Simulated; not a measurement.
# NaBTe6: a trial structure relaxed, part 4 of 4

Where does NaBTe6 go from the start given, ZrTiF6 type (Fm-3m, No. 225)?

DFT PBE, scalar-relativistic, plane waves, PAW. Earlier steps stand in the parts before.

## (5) Changed: ecutrho_ratio 8, mixing.algorithm anderson, mixing.beta 0.5, mixing.ndim 8

The input, input.yaml:

```yaml
crystal:
  lattice:
    - [0.0, 5.4797450734, 5.4797450734]
    - [5.4797450734, 0.0, 5.4797450734]
    - [5.4797450734, 5.4797450734, 0.0]
  atoms:
    - { symbol: Na, position: [0.0, 0.0, 0.0] }
    - { symbol: B, position: [0.5, 0.5, 0.5] }
    - { symbol: Te, position: [0.2855256633, 0.2855256633, 0.7144743367] }
    - { symbol: Te, position: [0.7144743367, 0.7144743367, 0.2855256633] }
    - { symbol: Te, position: [0.7144743367, 0.2855256633, 0.2855256633] }
    - { symbol: Te, position: [0.2855256633, 0.7144743367, 0.7144743367] }
    - { symbol: Te, position: [0.2855256633, 0.7144743367, 0.2855256633] }
    - { symbol: Te, position: [0.7144743367, 0.2855256633, 0.7144743367] }
basis:
  ecutwfc: 420
  ecutrho_ratio: 8
kpoints:
  mp_grid: { grid: [6, 6, 6] }
hamiltonian:
  xc: pbe
scf:
  occupations: { method: gaussian, width: 0.1 }
  mixing: { algorithm: anderson, beta: 0.5, ndim: 8 }
output:
  forces: true
  eigenvalues: true
  stress: true
```

Started as:

```bash
dft run input.yaml --threads 1 --pin off --max-ram 2560MiB --backend cpu --events-out ev --progress --plain --runs-dir out
```

Output, shortened:

```text
Warning: RAYON_NUM_THREADS=1 ignored (pool sized by the plan → 1); use --threads N
[...]
Pseudopotentials: kind: paw
Pseudopotential: Na, paw, valence charge 9, recommended cutoff 420 eV (normal), Na.paw
Pseudopotential: B, paw, valence charge 3, recommended cutoff 420 eV (normal), B.paw
Pseudopotential: Te, paw, valence charge 16, recommended cutoff 420 eV (normal), Te.paw
Functional definition: PBE
[...]
Crystal: 8 atoms, lattice volume = 329.087 Å³
[...]
  atom   5  Te    -0.00020567     0.00000000     0.00000000
  atom   6  Te     0.00020567    -0.00000000     0.00000000
  atom   7  Te    -0.00000000    -0.00020567    -0.00000000
  atom   8  Te     0.00000000     0.00020567     0.00000000
[...]
--- Stress (GPa, compression-positive) ---
        0.003458       0.000000      -0.000000
        0.000000       0.003458      -0.000000
       -0.000000       0.000000       0.003458
  P = ⅓ Tr σ = 0.0035 GPa (0.035 kbar)
--- Band table (eV; the first three rows and the last of 16) ---
[...]
```

Run time: 17 s. Hardware: 1 thread of Arm Neoverse V2, shared host; peak memory 0.92 GiB.

```tsv
run	ending	energy change	pressure (GPa)	gap (eV)	force (eV/Å)	cycles	time
step 4	converged	0	0.0	0.00	0.00	-	2 min
variant	converged	0.0 meV/atom	0.0	0.00	0.00	7	17 s
```

Changing the numerical grids and mixing hardly moves the energy: 0.0 meV/atom.

## (6) Relaxation repeated from the new cell

The input, input.yaml:

```yaml
crystal:
  lattice:
    - [0.0, 5.4797450734, 5.4797450734]
    - [5.4797450734, 0.0, 5.4797450734]
    - [5.4797450734, 5.4797450734, 0.0]
  atoms:
    - { symbol: Na, position: [0.0, 0.0, 0.0] }
    - { symbol: B, position: [0.5, 0.5, 0.5] }
    - { symbol: Te, position: [0.2855256633, 0.2855256633, 0.7144743367] }
    - { symbol: Te, position: [0.7144743367, 0.7144743367, 0.2855256633] }
    - { symbol: Te, position: [0.7144743367, 0.2855256633, 0.2855256633] }
    - { symbol: Te, position: [0.2855256633, 0.7144743367, 0.7144743367] }
    - { symbol: Te, position: [0.2855256633, 0.7144743367, 0.2855256633] }
    - { symbol: Te, position: [0.7144743367, 0.2855256633, 0.7144743367] }
basis:
  ecutwfc: 420
kpoints:
  mp_grid: { grid: [6, 6, 6] }
hamiltonian:
  xc: pbe
scf:
  occupations: { method: gaussian, width: 0.1 }
output:
  forces: true
  stress: true
  eigenvalues: true
relax:
  adjacent_minimum: "off"
  f_tol: 0.01
  max_steps: 80
  cell: { stress_tol: 0.05 }
```

Started as:

```bash
dft run input.yaml --threads 1 --pin off --max-ram 2560MiB --backend cpu --events-out ev --progress --plain --runs-dir out
```

Output, shortened:

```text
Warning: RAYON_NUM_THREADS=1 ignored (pool sized by the plan → 1); use --threads N
[...]
[... 5 set-up lines as earlier in the session ...]
[...]
Crystal: 8 atoms, lattice volume = 329.087 Å³
[...]
    - { symbol: B, position: [0.5, 0.5, 0.5] }
    - { symbol: Te, position: [0.2855256633, 0.2855256633, 0.7144743366999999] }
    - { symbol: Te, position: [0.7144743367, 0.7144743367, 0.28552566329999995] }
    - { symbol: Te, position: [0.7144743366999999, 0.2855256633, 0.28552566330000007] }
    - { symbol: Te, position: [0.28552566329999995, 0.7144743367, 0.7144743366999999] }
    - { symbol: Te, position: [0.2855256633, 0.7144743366999999, 0.28552566330000007] }
    - { symbol: Te, position: [0.7144743367, 0.28552566329999995, 0.7144743366999999] }
```

It took 40 s on 1 thread of Arm Neoverse V2, shared host; peak memory 0.67 GiB.

Step by step:

| step | energy from step 1 (eV/cell) | largest force component (eV/Å) | pressure (GPa) | volume (Å³) |
| --- | --- | --- | --- | --- |
| 1 | 0.0000 | 0.0002 | 0.00 | 329.09 |
| 2 | 0.0000 | 0.0002 | 0.00 | 329.09 |

Step 1 is the start. Step 2 repeats the geometry before it on a plane-wave basis chosen anew for that cell, so its energy need not be comparable with the rows above.

Lengths and angles in the start's conventional setting:

|  | before | after | change |
| --- | --- | --- | --- |
| a (Å) | 10.959 | 10.959 | 0.0 % |
| b (Å) | 10.959 | 10.959 | 0.0 % |
| c (Å) | 10.959 | 10.959 | 0.0 % |
| volume (Å³/atom) | 41.14 | 41.14 | 0.0 % |
| shortest distance (Å) | 2.351 | 2.351 | 0.0 % |
| space group (0.01 Å) | Fm-3m | Fm-3m | same |

Forces and stress were held to the start's 48 operations: a distortion of lower symmetry was not tested.

## (7) Results

The summary covers parts 1 to 4. Changes of volume or cell count from the first structure of part 1.

Formation energies count from the elements, computed with the same settings in runs not shown here.

```
                          quantity                                                                         value
               cell (conventional)  a = 10.959 Å, b = 10.959 Å, c = 10.959 Å, α = 90.00°, β = 90.00°, γ = 90.00°
                       space group                                                               Fm-3m (No. 225)
                            volume                                                                 41.14 Å³/atom
                   gap on the mesh                                                                  none (metal)
formation energy from the elements                                                                +0.646 eV/atom
```

The space group stayed Fm-3m, and from the first guess the volume went from 37.82 to 41.14 Å³/atom. The formation energy of +0.65 eV/atom is positive, so the elements lie lower than this structure; another structure of the compound can lie lower. The runs treat Te without spin-orbit coupling.
